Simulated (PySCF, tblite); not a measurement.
# C5H12AlAsO: geometry, infrared bands and NMR shifts

Wanted: the infrared bands and NMR shifts of C5H12AlAsO (`C=C[C@@H](C=O)[As@H+](C)[AlH3-]`), by calculation.

Computed with tblite 0.8.0 and PySCF 2.14.0, with density-fitted response routines of our own, on a single molecule in the gas phase. Atoms are numbered from 0 throughout.

## 1. The starting structure

20 atoms, charge 0, multiplicity 1; geometry from: force field or distance geometry start.

Bonds of the start (Å): C0–C1 1.35, C1–C2 1.51, C2–C3 1.48, C3–O4 1.22, C2–As5 1.99, As5–C6 1.96, As5–Al7 2.44, C0–H8 1.09, C0–H9 1.07, C1–H10 1.08, C2–H11 1.12, C3–H12 1.10, As5–H13 1.57, C6–H14 1.11, C6–H15 1.10, C6–H16 1.11, Al7–H17 1.60, Al7–H18 1.60, Al7–H19 1.60.

## 2. Geometry optimisation with GFN2-xTB

The job: settings as JSON, then the geometry in Å.

```
{"job": {"kind": "relax", "xc": "GFN2-xTB", "basis": "xTB"}, "charge": 0, "multiplicity": 1}
C      2.598800     0.813800    -0.052800
C      1.735200     0.202800    -0.888900
C      0.633100    -0.686300    -0.377100
C      1.167100    -1.847000     0.377600
O      1.817500    -2.716200    -0.178600
As    -0.639600     0.366300     0.733200
C     -2.043900    -0.999100     0.877400
Al    -1.615400     1.930700    -0.865800
H      2.512500     0.698300     1.025600
H      3.374400     1.443400    -0.449500
H      1.852100     0.336000    -1.951700
H      0.051400    -1.068700    -1.253200
H      0.980800    -1.947400     1.461700
H      0.010000     0.465700     2.156100
H     -1.660300    -1.872800     1.437100
H     -2.370100    -1.315500    -0.120400
H     -2.910500    -0.575000     1.431000
H     -0.782400     1.877200    -2.227200
H     -1.589500     3.406700    -0.259800
H     -3.126400     1.498000    -1.156000
```

Started as:

```console
$ OMP_NUM_THREADS=1 python probes_run.py task.json out
```

The driver reads the jobs from task.json and runs them one after another.

Output:

```text
step      E/eV     max force
  0    -659.51880    2.651
  1    -659.66287    3.064
  2    -659.83417    1.446
  3    -659.98630    1.369
  4    -660.06103    1.175
  5    -660.09654    0.609
  6    -660.11765    0.292
  7    -660.12638    0.290
  8    -660.13756    0.256
  9    -660.14253    0.192
 10    -660.14684    0.131
 11    -660.15058    0.168
 12    -660.15533    0.209
 13    -660.16068    0.232
 14    -660.16542    0.167
 15    -660.16852    0.136
 16    -660.17105    0.163
 17    -660.17381    0.209
 18    -660.17705    0.207
 19    -660.18044    0.153
 20    -660.18349    0.111
 21    -660.18627    0.135
 22    -660.18954    0.177
 23    -660.19437    0.199
 24    -660.20068    0.203
 25    -660.20731    0.247
 26    -660.21448    0.249
 27    -660.22225    0.338
 28    -660.23006    0.242
 29    -660.23438    0.860
 30    -660.24440    0.215
 31    -660.25259    0.169
 32    -660.25804    1.331
 33    -660.27544    0.481
 34    -660.28625    0.272
 35    -660.27873    1.933
 36    -660.30789    0.217
 37    -660.31710    0.258
 38    -660.32599    1.423
 39    -660.34216    0.174
 40    -660.34822    0.194
 41    -660.35918    0.804
 42    -660.36778    0.237
 43    -660.37425    0.250
 44    -660.38429    0.249
 45    -660.39059    0.275
 46    -660.39922    0.300
 47    -660.40622    0.438
 48    -660.41323    0.379
 49    -660.42001    0.682
 50    -660.43030    0.483
 51    -660.44520    0.782
 52    -660.46415    0.463
 53    -660.48010    0.655
 54    -660.48599    0.849
 55    -660.49566    0.416
 56    -660.49983    0.240
 57    -660.50480    0.163
 58    -660.51207    0.120
 59    -660.51616    0.124
 60    -660.51899    0.127
 61    -660.52092    0.107
 62    -660.52282    0.106
 63    -660.52471    0.081
 64    -660.52613    0.063
 65    -660.52688    0.057
 66    -660.52738    0.046
 67    -660.52803    0.049
 68    -660.52896    0.054
 69    -660.52997    0.054
 70    -660.53071    0.054
 71    -660.53117    0.045
 72    -660.53156    0.042
 73    -660.53198    0.048
 74    -660.53239    0.050
 75    -660.53279    0.047
 76    -660.53322    0.060
 77    -660.53380    0.093
 78    -660.53466    0.130
 79    -660.53575    0.131
 80    -660.53685    0.124
 81    -660.53772    0.072
 82    -660.53846    0.065
 83    -660.53930    0.091
 84    -660.54041    0.111
 85    -660.54168    0.124
 86    -660.54284    0.082
 87    -660.54382    0.080
 88    -660.54482    0.091
 89    -660.54607    0.124
 90    -660.54765    0.134
 91    -660.54921    0.102
 92    -660.55044    0.125
 93    -660.55144    0.110
 94    -660.55255    0.108
 95    -660.55369    0.095
 96    -660.55467    0.109
 97    -660.55544    0.092
 98    -660.55620    0.089
 99    -660.55709    0.083
100    -660.55823    0.091
101    -660.55941    0.075
102    -660.56080    0.107
103    -660.56269    0.156
104    -660.56543    0.168
105    -660.56894    0.181
106    -660.57327    0.244
107    -660.57774    0.251
108    -660.58269    0.258
109    -660.58829    0.171
110    -660.59353    0.183
111    -660.59608    0.133
112    -660.59931    0.116
113    -660.60175    0.166
114    -660.60268    0.102
115    -660.60362    0.067
116    -660.60427    0.066
117    -660.60531    0.102
118    -660.60654    0.079
119    -660.60794    0.091
120    -660.60900    0.078
121    -660.60999    0.068
122    -660.61112    0.067
123    -660.61231    0.064
124    -660.61341    0.060
125    -660.61423    0.064
126    -660.61480    0.048
127    -660.61524    0.036
128    -660.61560    0.051
129    -660.61593    0.065
130    -660.61625    0.065
131    -660.61651    0.044
132    -660.61666    0.029
133    -660.61679    0.029
134    -660.61694    0.030
135    -660.61722    0.047
136    -660.61767    0.059
137    -660.61824    0.054
138    -660.61875    0.053
139    -660.61907    0.037
140    -660.61928    0.037
141    -660.61947    0.040
142    -660.61964    0.039
143    -660.61977    0.029
144    -660.61985    0.022
145    -660.61993    0.021
146    -660.62003    0.034
147    -660.62014    0.037
148    -660.62025    0.027
149    -660.62035    0.024
150    -660.62044    0.026
151    -660.62053    0.026
152    -660.62062    0.029
153    -660.62073    0.023
154    -660.62086    0.029
155    -660.62104    0.035
156    -660.62129    0.056
157    -660.62159    0.067
158    -660.62191    0.059
159    -660.62216    0.036
160    -660.62231    0.025
161    -660.62238    0.021
162    -660.62243    0.016
163    -660.62248    0.014
164    -660.62252    0.012
165    -660.62255    0.015
166    -660.62258    0.017
167    -660.62261    0.020
168    -660.62265    0.024
169    -660.62271    0.029
170    -660.62279    0.026
171    -660.62288    0.026
172    -660.62299    0.023
173    -660.62312    0.028
174    -660.62327    0.039
175    -660.62343    0.039
176    -660.62360    0.030
177    -660.62380    0.029
178    -660.62404    0.039
179    -660.62435    0.051
180    -660.62478    0.058
181    -660.62545    0.085
182    -660.62650    0.103
183    -660.62794    0.105
184    -660.62765    0.163
185    -660.63150    0.162
186    -660.63397    0.116
187    -660.63740    0.109
188    -660.64035    0.128
189    -660.64480    0.183
190    -660.65012    0.216
191    -660.65508    0.169
192    -660.65541    0.171
193    -660.66156    0.166
194    -660.66525    0.109
195    -660.66722    0.077
196    -660.66930    0.102
197    -660.67028    0.090
198    -660.67109    0.046
199    -660.67144    0.039
200    -660.67177    0.035
201    -660.67203    0.038
202    -660.67220    0.030
203    -660.67231    0.033
204    -660.67240    0.029
205    -660.67249    0.020
206    -660.67258    0.020
207    -660.67268    0.025
208    -660.67280    0.027
209    -660.67294    0.030
210    -660.67309    0.029
211    -660.67326    0.033
212    -660.67345    0.043
213    -660.67362    0.039
214    -660.67375    0.026
215    -660.67385    0.026
216    -660.67397    0.026
217    -660.67411    0.042
218    -660.67427    0.045
219    -660.67440    0.029
220    -660.67447    0.018
221    -660.67451    0.015
222    -660.67454    0.019
223    -660.67457    0.016
224    -660.67458    0.009
```

Along the way: (not every step is listed)

```
step  energy from step 0 (eV)  largest force (eV/Å)
   0                   0.0000                2.6512
   1                  -0.1441                3.0641
   2                  -0.3154                1.4458
   3                  -0.4675                1.3690
   4                  -0.5422                1.1754
   5                  -0.5777                0.6087
   6                  -0.5988                0.2916
   7                  -0.6076                0.2897
   8                  -0.6188                0.2563
  29                  -0.7156                0.8598
  50                  -0.9115                0.4833
  71                  -1.0124                0.0449
  92                  -1.0316                0.1249
 113                  -1.0829                0.1659
 134                  -1.0981                0.0296
 155                  -1.1022                0.0350
 176                  -1.1048                0.0299
 197                  -1.1515                0.0900
 218                  -1.1555                0.0447
 219                  -1.1556                0.0287
 220                  -1.1557                0.0177
 221                  -1.1557                0.0146
 222                  -1.1557                0.0190
 223                  -1.1558                0.0158
 224                  -1.1558                0.0095
```

Close pairs (by a distance rule), those that changed most:

| bond | before (Å) | after (Å) | change (Å) |
| --- | --- | --- | --- |
| As5–Al7 | 2.441 | 2.768 | +0.327 |
| As5–H13 | 1.567 | 1.518 | -0.049 |
| Al7–H17 | 1.597 | 1.564 | -0.033 |
| Al7–H18 | 1.596 | 1.564 | -0.032 |
| C6–H16 | 1.112 | 1.092 | -0.021 |
| C0–C1 | 1.348 | 1.330 | -0.019 |
| C1–C2 | 1.506 | 1.487 | -0.019 |
| C2–H11 | 1.119 | 1.101 | -0.018 |

The final coordinates are the input of the step that follows.

## 3. Infrared spectrum with GFN2-xTB

The job: settings as JSON, then the geometry in Å.

```
{"job": {"kind": "ir", "xc": "GFN2-xTB", "basis": "xTB"}, "charge": 0, "multiplicity": 1}
C      1.965698     1.422675     0.010496
C      1.500484     0.475560    -0.798619
C      0.434285    -0.493040    -0.429100
C      0.946244    -1.723446     0.211346
O      0.415101    -2.803794     0.164543
As    -0.770157     0.183023     1.026253
C     -2.091257    -1.252072     1.046269
Al    -0.753780     1.783752    -1.231465
H      1.545030     1.581856     0.997654
H      2.802586     2.041516    -0.266897
H      1.984018     0.295606    -1.752801
H     -0.209228    -0.740843    -1.287428
H      1.853813    -1.552009     0.829913
H      0.078423    -0.354336     2.164655
H     -1.619919    -2.224464     0.890125
H     -2.816946    -1.069786     0.251736
H     -2.620291    -1.257762     2.001191
H     -0.057346     1.551941    -2.612921
H     -0.392899     3.013507    -0.335718
H     -2.199009     1.132795    -1.160443
```

Output:

```text
mode    cm-1     km/mol
  1      68.2      3.69
  2     107.9      0.48
  3     116.7      0.38
  4     120.6      1.39
  5     152.1      4.84
  6     172.0      5.67
  7     175.7      0.38
  8     189.3      1.72
  9     225.6      3.89
 10     253.0      0.03
 11     269.7      1.82
 12     310.3      6.30
 13     420.9      8.79
 14     463.5     24.46
 15     490.2     23.96
 16     526.9     29.18
 17     590.5     37.64
 18     626.1     12.41
 19     640.8      5.02
 20     661.8     40.43
 21     711.7     52.30
 22     740.2    448.06
 23     749.0    349.89
 24     811.5     21.67
 25     820.3    453.95
 26     878.2     16.23
 27     892.7     61.41
 28     899.7     20.23
 29     966.8     11.89
 30     971.4     40.16
 31    1033.9     11.79
 32    1045.4    119.77
 33    1105.9     27.01
 34    1239.9      4.55
 35    1267.7      4.05
 36    1302.6     12.68
 37    1360.0     16.99
 38    1381.5      3.97
 39    1421.7      3.04
 40    1433.9      4.34
 41    1585.8    268.58
 42    1655.2     57.98
 43    1680.2    154.75
 44    1693.0    300.21
 45    1730.6    475.11
 46    1821.6    723.49
 47    2705.0    103.19
 48    2837.7     35.66
 49    2953.9      1.17
 50    2966.3     21.95
 51    2970.4     12.06
 52    3007.7     20.84
 53    3025.2     24.80
 54    3119.4      9.88
```

Which atoms move in the most intense modes:

| cm⁻¹ | km/mol | atoms |
| --- | --- | --- |
| 740 | 448.1 | H19 35 %, H18 26 %, H17 17 %, H13 13 % |
| 749 | 349.9 | H18 46 %, H17 38 % |
| 820 | 453.9 | H19 55 %, H17 38 % |
| 1586 | 268.6 | H19 94 % |
| 1680 | 154.8 | H18 94 % |
| 1693 | 300.2 | H17 91 % |
| 1731 | 475.1 | C3 58 %, O4 38 % |
| 1822 | 723.5 | H13 98 % |

## 4. Shielding tensors: PBE0/pcSseg-1

The job, as its differences from that of step 3:

```diff
@@ -1,2 +1,2 @@
-{"job": {"kind": "ir", "xc": "GFN2-xTB", "basis": "xTB"}, "charge": 0, "multiplicity": 1}
+{"job": {"kind": "nmr", "xc": "PBE0", "basis": "pcSseg-1"}, "charge": 0, "multiplicity": 1}
 C      1.965698     1.422675     0.010496
```

With the program's defaults for keys left out, this is: GIAO PBE0/pcSseg-1 NMR shielding, non-relativistic, gas phase.

Output:

```text
coarse grid: 74432 points
cycle   1  E = -2750.0462755019  dE =  6.122e-02  |g| = 1.070e+00  |ddm| = 4.168e+00
cycle   2  E = -2749.5378460255  dE =  5.084e-01  |g| = 1.856e+00  |ddm| = 2.983e+00
cycle   3  E = -2750.1741183587  dE = -6.363e-01  |g| = 3.862e-01  |ddm| = 2.611e+00
cycle   4  E = -2750.2006746332  dE = -2.656e-02  |g| = 9.553e-02  |ddm| = 3.981e-01
cycle   5  E = -2750.2019485618  dE = -1.274e-03  |g| = 3.089e-02  |ddm| = 1.197e-01
cycle   6  E = -2750.2021768175  dE = -2.283e-04  |g| = 1.265e-02  |ddm| = 4.537e-02
cycle   7  E = -2750.2022166983  dE = -3.988e-05  |g| = 3.177e-03  |ddm| = 1.330e-02
cycle   8  E = -2750.2022190458  dE = -2.347e-06  |g| = 8.822e-04  |ddm| = 3.637e-03
final grid: 156680 points
cycle   9  E = -2750.2022831212  dE =  1.018e-07  |g| = 1.559e-03  |ddm| = 4.949e-03
cycle  10  E = -2750.2022817460  dE =  1.375e-06  |g| = 3.078e-03  |ddm| = 4.681e-03
cycle  11  E = -2750.2022836245  dE = -1.878e-06  |g| = 2.920e-04  |ddm| = 3.071e-03
cycle  12  E = -2750.2022836445  dE = -1.999e-08  |g| = 2.612e-05  |ddm| = 2.726e-04
cycle  13  E = -2750.2022836446  dE = -9.686e-11  |g| = 8.408e-06  |ddm| = 3.035e-05
converged SCF energy = -2750.2022836446

GIAO shielding tensors (ppm)
atom      isotropic    diamagn.    paramagn.     s11        s22        s33       span
  0 C       44.535     256.675    -212.141    -69.094     37.915    164.783    233.877
  1 C       49.879     257.557    -207.678    -63.212     51.180    161.670    224.882
  2 C      138.845     260.469    -121.624    130.779    137.097    148.657     17.878
  3 C       -0.794     247.487    -248.280    -88.967     15.130     71.455    160.422
  4 O     -255.009     397.621    -652.630   -741.397   -334.214    310.584   1051.981
  5 As    1607.185    2879.664   -1272.480   1361.164   1594.545   1865.845    504.682
  6 C      182.930     249.361     -66.431    170.381    180.583    197.827     27.446
  7 Al     402.324     793.127    -390.803    370.087    413.866    423.018     52.931
  8 H       25.552      32.646      -7.094     20.535     23.849     32.270     11.735
  9 H       25.538      28.910      -3.372     23.062     24.913     28.640      5.578
 10 H       25.097      32.017      -6.920     23.120     25.294     26.877      3.757
 11 H       28.142      35.050      -6.908     24.734     26.305     33.387      8.652
 12 H       22.877      29.741      -6.864     20.445     21.450     26.735      6.290
 13 H       27.967      32.433      -4.466     21.312     24.085     38.504     17.192
 14 H       29.982      30.880      -0.898     23.530     28.920     37.497     13.966
 15 H       30.420      30.320       0.100     24.714     27.393     39.153     14.439
 16 H       30.784      28.630       2.155     24.708     27.105     40.540     15.832
 17 H       26.869      29.037      -2.168     22.728     26.173     31.706      8.978
 18 H       26.578      28.404      -1.826     23.512     24.553     31.669      8.158
 19 H       26.422      29.599      -3.177     21.377     26.655     31.234      9.857
```

Wall time 1.7 min (1 thread of Arm Neoverse N1, shared host); peak memory 1.1 GiB.

Shifts follow as δ = σ(reference) − σ, with reference shieldings (ppm) from runs at the same level and on the same kind of geometry: ¹H TMS 31.72, ¹³C TMS 186.9, ¹⁷O H2O 336.1, ²⁷Al AlH4- 490.0, ⁷⁵As AsH3 1989. The references are single molecules in the gas phase, so shifts against H2O, NH3, PH3, H3PO4 or CFCl3 are not on the usual liquid scales and can be off by tens of ppm. Shifts against hydride references such as AlH4− lie on their own scale. Atoms listed in one row are averaged.

```csv
atoms,environment,σ (ppm),δ (ppm)
C3,aldehyde carbonyl carbon,-0.8,187.7
C0,terminal =CH2 carbon,44.5,142.4
C1,alkene CH,49.9,137.0
C2,"sp3 CH bonded to As, α to a carbonyl",138.8,48.1
C6,methyl carbon bonded to As,182.9,4.0
H12,hydrogen on an aldehyde carbonyl carbon,22.88,8.84
H10,hydrogen on an alkene CH,25.10,6.62
H9,hydrogen on a terminal =CH2 carbon,25.54,6.18
H8,hydrogen on a terminal =CH2 carbon,25.55,6.17
"H17, H18, H19",hydrogen on an aluminium bonded to As,26.62,5.09
H13,"hydrogen on an arsenic bonded to 2 C, Al",27.97,3.75
H11,"hydrogen on an sp3 CH bonded to As, α to a carbonyl",28.14,3.57
"H14, H15, H16",hydrogen on a methyl carbon bonded to As,30.40,1.32
O4,aldehyde oxygen,-255.0,591.1
As5,"arsenic bonded to 2 C, Al, H",1607,382
Al7,"aluminium bonded to As, 3 H",402.3,87.6
```

The run also stored atomic charges by several schemes (e):

```csv
atoms,Mulliken,IAO,Hirshfeld,ESP fit
C0,-0.08,-0.27,-0.06,-0.26
C1,-0.25,-0.16,-0.04,-0.34
C2,-0.49,-0.34,-0.07,0.04
C3,0.34,0.25,0.12,0.39
O4,-0.37,-0.40,-0.22,-0.45
As5,-0.04,0.50,0.28,-0.02
C6,-0.40,-0.61,-0.16,-0.24
Al7,0.69,0.44,0.31,0.71
```

Mayer bond orders: C0–C1 1.87, C1–C2 1.01, C2–C3 0.94, C3–O4 1.96, C2–As5 0.88, As5–C6 1.06, As5–Al7 0.11.

## 5. Results

| quantity | value |
| --- | --- |
| strongest single infrared mode (GFN2-xTB) | 1822 cm⁻¹, 723 km/mol |
| zero-point energy (GFN2-xTB) | 87.7 kcal/mol |
| ¹³C shifts against TMS (PBE0/pcSseg-1) | 187.7, 142.4, 137.0, 48.1, 4.0 ppm |
| ¹H shifts against TMS (PBE0/pcSseg-1, means over atoms taken as alike) | 8.84, 6.62, 6.18, 6.17, 5.09, 3.75, 3.57, 1.32 ppm |
| ¹⁷O shifts against H2O (PBE0/pcSseg-1) | 591.1 ppm |
| ⁷⁵As shifts against AsH3 (PBE0/pcSseg-1) | 382 ppm |
| ²⁷Al shifts against AlH4- (PBE0/pcSseg-1) | 87.6 ppm |

**Reading.** The optimisation took 224 steps and gained 1.156 eV; among the close pairs (by a distance rule), As5–Al7 changed most, from 2.441 to 2.768 Å. All 54 modes are real, so the xTB geometry is a minimum. The strongest single mode, at 1822 cm⁻¹, moves mainly H13. GFN2-xTB is a fitted tight-binding method: band positions and strengths are rough. Its intensities can rank the bands wrongly. C3 (aldehyde carbonyl carbon) lies farthest downfield among carbon, at 187.7 ppm; low-lying n→π* states of the double bond to the heteroatom give a large paramagnetic term (-248 ppm). H12 (hydrogen on an aldehyde carbonyl carbon) lies farthest downfield among hydrogen, at 8.84 ppm; deshielded by the polar, anisotropic C=O bond. At PBE0/pcSseg-1: Shielding is most anisotropic at O4 (span 1052 ppm, paramagnetic term -653 ppm). Spin-orbit coupling is left out, which matters for shieldings and couplings at and beside the heavy atoms.
